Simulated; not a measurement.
# TiB4: one candidate of a structure search, part 3 of 3

Where does this trial cell of TiB4 go when cell and atoms are let free?

DFT PBE, scalar-relativistic, plane waves, PAW.

### Step 4. Spin check on a coarse mesh

Contents of input.yaml:

```yaml
crystal:
  lattice:
    - [4.2100856737, 0.0, 0.0]
    - [0.0, 4.2100856737, 0.0]
    - [0.0, 0.0, 4.2100856737]
  atoms:
    - { symbol: Ti, position: [0.0, 0.0, 0.0], spin: 1.0 }
    - { symbol: B, position: [0.5, 0.0, 0.0] }
    - { symbol: B, position: [0.0, 0.5, 0.0] }
    - { symbol: B, position: [0.0, 0.0, 0.5] }
    - { symbol: B, position: [0.5, 0.5, 0.5] }
basis:
  ecutwfc: 420
kpoints:
  mp_grid: { grid: [4, 4, 4] }
hamiltonian:
  xc: pbe
scf:
  occupations: { method: gaussian, width: 0.1 }
  lower_state_search: "off"
output:
  forces: true
  stress: true
  eigenvalues: true
  populations: true
magnetization:
  spin_polarized: true
```

Launch:

```bash
$ dft run input.yaml --threads 1 --pin off --max-ram 2560MiB --backend cpu --events-out ev --progress --plain --runs-dir out
```

The log of the run, cut to the lines that bear on the results:

```text
[...]
SCF converged after 19 iterations
Magnetization: -0.0000 μB (12.0000 up, 12.0000 down)
Absolute magnetization: 0.0001 μB (∫|ρ↑−ρ↓|, with the PAW one-centre terms)
Spin contamination: 0.0000 ħ² per cell (⟨S²⟩ above its minimum at these occupations)
[...]
  k-point 0 ↑: bands = ["-50.4674", "-26.8785", "-26.8785", "-26.8785", "-4.0007", "0.4034", "0.4034", "2.3977", "3.3472", "3.3472", "3.3472", "6.8282", "6.8282", "6.8282", "7.8477", "7.8477", "7.8477", "7.9403"]
[...]
--- Löwdin populations: 5 sites ---
  site symbol       q [e]    m [muB]
     0     Ti     11.4367    -0.0000
     1      B      3.1778    -0.0000
     2      B      3.1778    -0.0000
     3      B      3.1778    -0.0000
     4      B      2.9698     0.0000
  spilling = 0.002507 (of n_electrons = 24.000000)
```

Run time: 4.5 s. Hardware: 1 thread of Arm Neoverse V1, shared host; peak memory 0.31 GiB.

Site by site:

```csv
atom,Löwdin electrons
Ti1,11.44
B2,3.18
B3,3.18
B4,3.18
B5,2.97
```

The same cell is solved with trial moments on Ti. The largest site moment that stays is 0.00 μB and the cell's total 0.00 μB. The workflow keeps spin only above 0.25 μB on a site, so the next run goes without spin.

### Step 5. Full relaxation

The end of the coarse run is made exact in the group found at a tolerance of 0.06 Å and reduced to its primitive cell.

Contents of input.yaml:

```yaml
crystal:
  lattice:
    - [4.2100856737, 0.0, 0.0]
    - [0.0, 4.2100856737, 0.0]
    - [0.0, 0.0, 4.2100856737]
  atoms:
    - { symbol: Ti, position: [0.0, 0.0, 0.0] }
    - { symbol: B, position: [0.5, 0.0, 0.0] }
    - { symbol: B, position: [0.0, 0.5, 0.0] }
    - { symbol: B, position: [0.0, 0.0, 0.5] }
    - { symbol: B, position: [0.5, 0.5, 0.5] }
basis:
  ecutwfc: 420
kpoints:
  mp_grid: { grid: [10, 10, 10] }
hamiltonian:
  xc: pbe
scf:
  occupations: { method: gaussian, width: 0.1 }
output:
  forces: true
  stress: true
  eigenvalues: true
relax:
  adjacent_minimum: "off"
  f_tol: 0.01
  max_steps: 80
  cell: { stress_tol: 0.05 }
```

Launch:

```bash
$ dft run input.yaml --threads 1 --pin off --max-ram 2560MiB --backend cpu --events-out ev --progress --plain --runs-dir out
```

The log of the run:

```text
Warning: RAYON_NUM_THREADS=1 ignored (pool sized by the plan → 1); use --threads N
[... 9 set-up lines as earlier in the session ...]
Crystal: 5 atoms, lattice volume = 74.623 Å³
Basis set: ecut = 420 eV, 1419 PW (Γ), exchange–correlation on 60×60×60 points (8 copies of the dense FFT grid, shifted against one another)
Bands: 17, of which v1, the nominal top of the filled ones, is band 12 counted from 1 (11 counted from 0)
[... 1 set-up line as earlier in the session ...]
Space group: Pm-3m (ITA 221), of the structure as read, at distance tolerance 4.2e-5 Å
k-points: 56 of 1000
[... 8 set-up lines as earlier in the session ...]
SCF iter   1: F=—  HF=-3110.797845 eV  |F-HF|=—  |Δ(HF+E_count)|=         —  Δρ=5.38e-3  dr2=2.86e-2  ethr=1.77e-3  ⟨swp⟩=4.2  Hψ=4083  notcnv=0
preconditioner: auto → Kerker (q_TF=auto, 2.258 Å⁻¹)  [metal: Δε(μ)=0.018 eV  Ē_g=4.918 eV  σ=0.100 eV  W_gap=0.10  n_scr=18 (ndim 8)  ℏωp=17.2 eV  f_vac=0.000  D(μ)=4.39/eV (n_scr^D=32)]
SCF iter   2: F=—  HF=-3110.793377 eV  |F-HF|=—  |Δ(HF+E_count)|=   4.47e-3  Δρ=2.71e-3  dr2=5.04e-3  ethr=1.19e-4  ⟨swp⟩=1.0  Hψ=1400  notcnv=0
SCF iter   3: F=—  HF=-3110.792826 eV  |F-HF|=—  |Δ(HF+E_count)|=   5.50e-4  Δρ=1.01e-3  dr2=1.09e-3  ethr=2.10e-5  ⟨swp⟩=2.7  Hψ=1554  notcnv=0
SCF iter   4: F=—  HF=-3110.792670 eV  |F-HF|=—  |Δ(HF+E_count)|=   1.57e-4  Δρ=3.91e-4  dr2=9.51e-5  ethr=4.53e-6  ⟨swp⟩=2.0  Hψ=1251  notcnv=0
SCF iter   5: F=—  HF=-3110.792647 eV  |F-HF|=—  |Δ(HF+E_count)|=   2.28e-5  Δρ=8.72e-5  dr2=4.79e-6  ethr=3.96e-7  ⟨swp⟩=2.5  Hψ=1393  notcnv=0  defer=1
SCF iter   6: F=—  HF=-3110.792650 eV  |F-HF|=—  |Δ(HF+E_count)|=   2.48e-6  Δρ=2.06e-5  dr2=3.54e-7  ethr=2.00e-8  ⟨swp⟩=2.4  Hψ=1372  notcnv=0  defer=1
SCF iter   7: F=-3110.792650 eV  HF=-3110.792650 eV  |F-HF|=4.88e-9  |Δ(HF+E_count)|=   1.37e-7  Δρ=3.45e-6  dr2=1.05e-8  ethr=4.17e-10  ⟨swp⟩=5.5  Hψ=3879  notcnv=0
SCF 1 converged in 7 iterations: F = -3110.792650 eV  dr2 = 1.05e-8
relax step   1: F+E_penalty+E_count = -3110.79264972 eV  Δ(F+E_penalty+E_count) = +0.000e0 eV  max|allowed force component| = 1.525e-29 eV/Å  Δτ_max = 0.0000 Å  P = -0.415 GPa  Ω = 74.623 Å³  (7 SCF iters, dr2 threshold 1.00e-7 eV, accepted)
Crystal: 5 atoms, lattice volume = 74.324 Å³
[... 2 set-up lines as earlier in the session ...]
iter 1 solved again at ethr=3.24e-6 eV; its pass at ethr=3.10e-3 eV (dr2=7.78e-4 eV) is discarded
SCF iter   1: F=—  HF=-3110.793507 eV  |F-HF|=—  |Δ(HF+E_count)|=         —  Δρ=6.05e-4  dr2=7.40e-4  ethr=3.24e-6  ⟨swp⟩=1.0  Hψ=4754  notcnv=0
preconditioner: auto → Kerker (q_TF=auto, 2.260 Å⁻¹)  [metal: Δε(μ)=0.018 eV  Ē_g=4.958 eV  σ=0.100 eV  W_gap=0.10  n_scr=18 (ndim 8)  ℏωp=17.2 eV  f_vac=0.000  D(μ)=4.28/eV (n_scr^D=32)]
SCF iter   2: F=—  HF=-3110.793403 eV  |F-HF|=—  |Δ(HF+E_count)|=   1.04e-4  Δρ=2.34e-4  dr2=4.37e-5  ethr=3.08e-6  ⟨swp⟩=2.1  Hψ=1181  notcnv=0
SCF iter   3: F=—  HF=-3110.793366 eV  |F-HF|=—  |Δ(HF+E_count)|=   3.71e-5  Δρ=8.67e-5  dr2=1.56e-5  ethr=1.82e-7  ⟨swp⟩=2.2  Hψ=1385  notcnv=0
SCF iter   4: F=—  HF=-3110.793363 eV  |F-HF|=—  |Δ(HF+E_count)|=   2.97e-6  Δρ=3.43e-5  dr2=1.20e-6  ethr=6.50e-8  ⟨swp⟩=1.6  Hψ=1017  notcnv=0
SCF iter   5: F=-3110.793363 eV  HF=-3110.793363 eV  |F-HF|=1.26e-8  |Δ(HF+E_count)|=   2.31e-8  Δρ=8.92e-6  dr2=6.24e-8  ethr=1.80e-9  ⟨swp⟩=5.1  Hψ=4235  notcnv=0
SCF 2 converged in 5 iterations: F = -3110.793363 eV  dr2 = 6.24e-8
relax step   2: F+E_penalty+E_count = -3110.79336267 eV  Δ(F+E_penalty+E_count) = -7.129e-4 eV  max|allowed force component| = 3.846e-31 eV/Å  Δτ_max = 0.0000 Å  P = -0.183 GPa  Ω = 74.324 Å³  energy of the carried Pulay correction = +1.547e-4 eV  (5 SCF iters, dr2 threshold 4.31e-7 eV, accepted)
Crystal: 5 atoms, lattice volume = 74.091 Å³
iter 1 solved again at ethr=2.02e-6 eV; its pass at ethr=3.10e-3 eV (dr2=4.84e-4 eV) is discarded
SCF iter   1: F=—  HF=-3110.793716 eV  |F-HF|=—  |Δ(HF+E_count)|=         —  Δρ=4.76e-4  dr2=4.60e-4  ethr=2.02e-6  ⟨swp⟩=1.0  Hψ=4745  notcnv=0
preconditioner: auto → Kerker (q_TF=auto, 2.261 Å⁻¹)  [metal: Δε(μ)=0.029 eV  Ē_g=4.966 eV  σ=0.100 eV  W_gap=0.16  n_scr=18 (ndim 8)  ℏωp=17.3 eV  f_vac=0.000  D(μ)=4.29/eV (n_scr^D=32)]
SCF iter   2: F=—  HF=-3110.793653 eV  |F-HF|=—  |Δ(HF+E_count)|=   6.35e-5  Δρ=1.84e-4  dr2=2.73e-5  ethr=1.92e-6  ⟨swp⟩=2.1  Hψ=1180  notcnv=0
SCF iter   3: F=—  HF=-3110.793620 eV  |F-HF|=—  |Δ(HF+E_count)|=   3.28e-5  Δρ=6.90e-5  dr2=9.94e-6  ethr=1.14e-7  ⟨swp⟩=2.2  Hψ=1381  notcnv=0
SCF iter   4: F=—  HF=-3110.793618 eV  |F-HF|=—  |Δ(HF+E_count)|=   1.82e-6  Δρ=2.79e-5  dr2=7.92e-7  ethr=4.14e-8  ⟨swp⟩=1.5  Hψ=1018  notcnv=0
SCF iter   5: F=-3110.793618 eV  HF=-3110.793618 eV  |F-HF|=8.87e-9  |Δ(HF+E_count)|=   3.72e-8  Δρ=7.13e-6  dr2=3.97e-8  ethr=3.49e-10  ⟨swp⟩=2.9  Hψ=3497  notcnv=0
SCF 3 converged in 5 iterations: F = -3110.793618 eV  dr2 = 3.97e-8
relax step   3: F+E_penalty+E_count = -3110.79361806 eV  Δ(F+E_penalty+E_count) = -2.554e-4 eV  max|allowed force component| = 3.425e-30 eV/Å  Δτ_max = 0.0000 Å  P = +0.000 GPa  Ω = 74.091 Å³  energy of the carried Pulay correction = +2.762e-4 eV  (5 SCF iters, dr2 threshold 8.37e-8 eV, accepted)
[... 1 set-up line as earlier in the session ...]
iter 1 solved again at ethr=9.35e-8 eV; its pass at ethr=3.10e-3 eV (dr2=2.24e-5 eV) is discarded
SCF iter   1: F=—  HF=-3110.793359 eV  |F-HF|=—  |Δ(HF+E_count)|=         —  Δρ=1.14e-5  dr2=4.11e-8  ethr=9.35e-8  ⟨swp⟩=2.9  Hψ=6554  notcnv=0
preconditioner: auto → Kerker (q_TF=auto, 2.261 Å⁻¹)  [metal: Δε(μ)=0.025 eV  Ē_g=4.966 eV  σ=0.100 eV  W_gap=0.14  n_scr=18 (ndim 8)  ℏωp=17.3 eV  f_vac=0.000  D(μ)=4.30/eV (n_scr^D=32)]
SCF iter   2: F=—  HF=-3110.793333 eV  |F-HF|=—  |Δ(HF+E_count)|=   2.59e-5  Δρ=6.45e-6  dr2=1.53e-8  ethr=1.71e-10  ⟨swp⟩=2.1  Hψ=1621  notcnv=0
SCF iter   3: F=—  HF=-3110.793333 eV  |F-HF|=—  |Δ(HF+E_count)|=   3.33e-8  Δρ=3.13e-6  dr2=7.58e-9  ethr=6.36e-11  ⟨swp⟩=2.1  Hψ=1444  notcnv=0
SCF iter   4: F=—  HF=-3110.793333 eV  |F-HF|=—  |Δ(HF+E_count)|=   2.01e-9  Δρ=9.83e-7  dr2=1.06e-9  ethr=3.16e-11  ⟨swp⟩=2.2  Hψ=1398  notcnv=0
SCF iter   5: F=-3110.793333 eV  HF=-3110.793333 eV  |F-HF|=9.55e-12  |Δ(HF+E_count)|=  4.23e-10  Δρ=2.16e-7  dr2=3.26e-11  ethr=1.00e-12  ⟨swp⟩=3.0  Hψ=3448  notcnv=0
SCF 4 converged in 5 iterations: F = -3110.793333 eV  dr2 = 3.26e-11
relax step   4: F+E_penalty+E_count = -3110.79333338 eV  Δ(F+E_penalty+E_count) = +2.847e-4 eV  max|allowed force component| = 2.275e-30 eV/Å  Δτ_max = 0.0000 Å  P = -0.002 GPa  Ω = 74.091 Å³  stress off target by 1.57e-3 GPa  SCF on the basis re-selected at this cell (its energy is not comparable with the rows above)  (5 SCF iters)
basis re-selected at this cell: Δ(F+E_penalty+E_count) = +2.847e-4 eV, ΔP = -0.002 GPa vs the last step (what re-selecting the basis moved, of the pressure what is left beyond the Pulay correction that the steps carried, after the strain that the cell walked since its last selection, with what the two solves' SCF thresholds leave and, on support functions, any second-order correction that the steps lacked; it is no measure of the basis error at this ecutwfc). This SCF's stress stands 1.57e-3 GPa from its target on what of the cell is left free (relax.cell.stress_tol is 5.00e-2 GPa) and its largest allowed force component is 2.27e-30 eV/Å (relax.f_tol is 1.00e-2 eV/Å): within both
SCF converged after 5 iterations
Free energy (F): -3110.793333 eV
Harris-Foulkes:  -3110.793333 eV  (|F-HF|=9.55e-12)
Internal energy: -3110.771815 eV  (E = F + TS)
E sigma→0 (E₀):  -3110.782574 eV
Entropy (-TS):   -0.021518 eV (-4.304 meV/atom)
Fermi energy:    4.752472 eV
--- Per-component energies (eV) ---
  E_band       = -233.202811
  E_kinetic    = 423.312241
  E_local      = -1536.367719  (includes V_loc(G=0)·N_el)
  E_nonlocal   = 69.879357
  E_hartree    = 624.296504
  E_xc         = -211.679406
  E_vxc        = -255.590104  (∫ρ·V_xc dr)
  E_paw        = -1362.391108  (= ΣΔE_a)
  E_vpaw       = -183.029501  (= ΣTr[D̂ρ^β])
  E_aug_tail   = 0.000106  (compensation charges beyond the density's cutoff)
  E_ewald      = -1117.821790
  E_smearing   = -0.021518  (= −TS)
  E_closure    = 0.000000  (closes the sum)
  Σ components = -3110.793333   (vs F -3110.793333, Δ=0.00e0)
--- Forces (eV/Å), atoms counted from 1 ---
  atom   1  Ti     0.00000000     0.00000000     0.00000000
  atom   2  B     -0.00000000     0.00000000    -0.00000000
  atom   3  B      0.00000000    -0.00000000     0.00000000
  atom   4  B      0.00000000    -0.00000000     0.00000000
  atom   5  B     -0.00000000     0.00000000    -0.00000000
  max |Σ_I F_I| component: 1.77e-30 eV/Å
--- Stress (GPa, compression-positive) ---
       -0.001575      -0.000000       0.000000
       -0.000000      -0.001575      -0.000000
        0.000000      -0.000000      -0.001575
  P = ⅓ Tr σ = -0.0016 GPa (-0.016 kbar)
--- Band table (eV; the first three rows and the last of 56) ---
  k-point 0: bands = ["-50.2991", "-26.7151", "-26.7151", "-26.7151", "-3.9633", "0.5159", "0.5159", "2.4156", "3.4036", "3.4036", "3.4036", "6.9699", "6.9699", "6.9699", "7.9169", "7.9169", "7.9169"]
  k-point 1: bands = ["-50.2991", "-26.7152", "-26.7149", "-26.7149", "-3.8872", "0.4119", "0.5343", "2.1216", "3.4421", "3.4421", "3.7743", "6.6501", "6.6501", "6.9769", "7.6643", "7.8847", "7.9170"]
  k-point 2: bands = ["-50.2992", "-26.7155", "-26.7146", "-26.7146", "-3.6611", "0.0005", "0.5836", "1.9269", "3.5532", "3.5532", "4.2248", "6.1162", "6.1162", "6.9953", "7.2031", "7.5091", "7.9042"]
  k-point 55: bands = ["-50.2997", "-26.7135", "-26.7135", "-26.7135", "0.6301", "0.7012", "0.7012", "0.7012", "1.6758", "1.6758", "1.6758", "2.2867", "3.7629", "3.7629", "8.0059", "8.0059", "8.0059"]
--- Relaxed structure (3 steps of the walk, 3 accepted, 1 SCFs on fresh bases) ---
  F+E_penalty+E_count = -3110.79333338 eV   max|allowed force component| = 2.275e-30 eV/Å   (the final SCF, on the basis selected at the relaxed cell)
  cell:  # Å, volume = 74.0907 Å³
    - [4.200050720508941, -2.5679065925163143e-34, -5.376554428081033e-34]
    - [-2.5679065925163143e-34, 4.200050720508941, 0.0]
    - [-5.376554428081033e-34, 0.0, 4.200050720508941]
  atoms:
    - { symbol: Ti, position: [-1.1436405893198168e-34, -1.2961260012299545e-35, 6.861843535936347e-36] }
    - { symbol: B, position: [0.49999999999999994, -2.0585530607774881e-35, 3.0497082381967395e-36] }
    - { symbol: B, position: [-7.624270595411805e-36, 0.49999999999999994, 6.86184353593548e-36] }
    - { symbol: B, position: [-3.8121352977346095e-35, 2.2872811786658755e-36, 0.49999999999999994] }
    - { symbol: B, position: [0.49999999999999994, 0.49999999999999994, 0.49999999999999994] }
```

Wall time 18 s (1 thread of Arm Neoverse V1, shared host); peak memory 0.37 GiB.

Relaxation path:

| step | E - E(step 1) (eV/cell) | largest force component (eV/Å) | pressure (GPa) | volume (Å³) |
| --- | --- | --- | --- | --- |
| 1 | 0.0000 | 0.0000 | -0.42 | 74.62 |
| 2 | -0.0007 | 0.0000 | -0.18 | 74.32 |
| 3 | -0.0010 | 0.0000 | 0.00 | 74.09 |
| 4 | -0.0007 | 0.0000 | 0.00 | 74.09 |

Step 1 is the start. Step 4 repeats the geometry before it on a plane-wave basis chosen anew for that cell, so its energy need not be comparable with the rows above.

|  | before | after | change |
| --- | --- | --- | --- |
| a (Å) | 4.210 | 4.200 | -0.2 % |
| b (Å) | 4.210 | 4.200 | -0.2 % |
| c (Å) | 4.210 | 4.200 | -0.2 % |
| volume (Å³/atom) | 14.92 | 14.82 | -0.7 % |
| shortest distance (Å) | 2.105 | 2.100 | -0.2 % |
| space group (0.01 Å) | Pm-3m | Pm-3m | same |

The run keeps the 48 symmetry operations of the start, so it could not have lowered the symmetry.

### Step 6. Results

This closing draws on all 3 parts. Changes of volume or cell count from the first structure of part 1.

| quantity | value |
| --- | --- |
| symmetry at the end (tolerance 0.05 Å) | space group Pm-3m (No. 221) |
| conventional cell | a = 4.200 Å, b = 4.200 Å, c = 4.200 Å, α = 90.00°, β = 90.00°, γ = 90.00° |
| volume | 14.82 Å³/atom |
| energy over the elements | +2.51 eV/atom |
| gap on the mesh | none (metal) |

The space group Pm-3m (No. 221) is kept, and the volume per atom grows by 33.5 % from the first guess. With a positive formation energy it can't be a ground state. No finished test with a distortion of lower symmetry is shown, so the end may be a saddle point. Other magnetic orders were not searched.
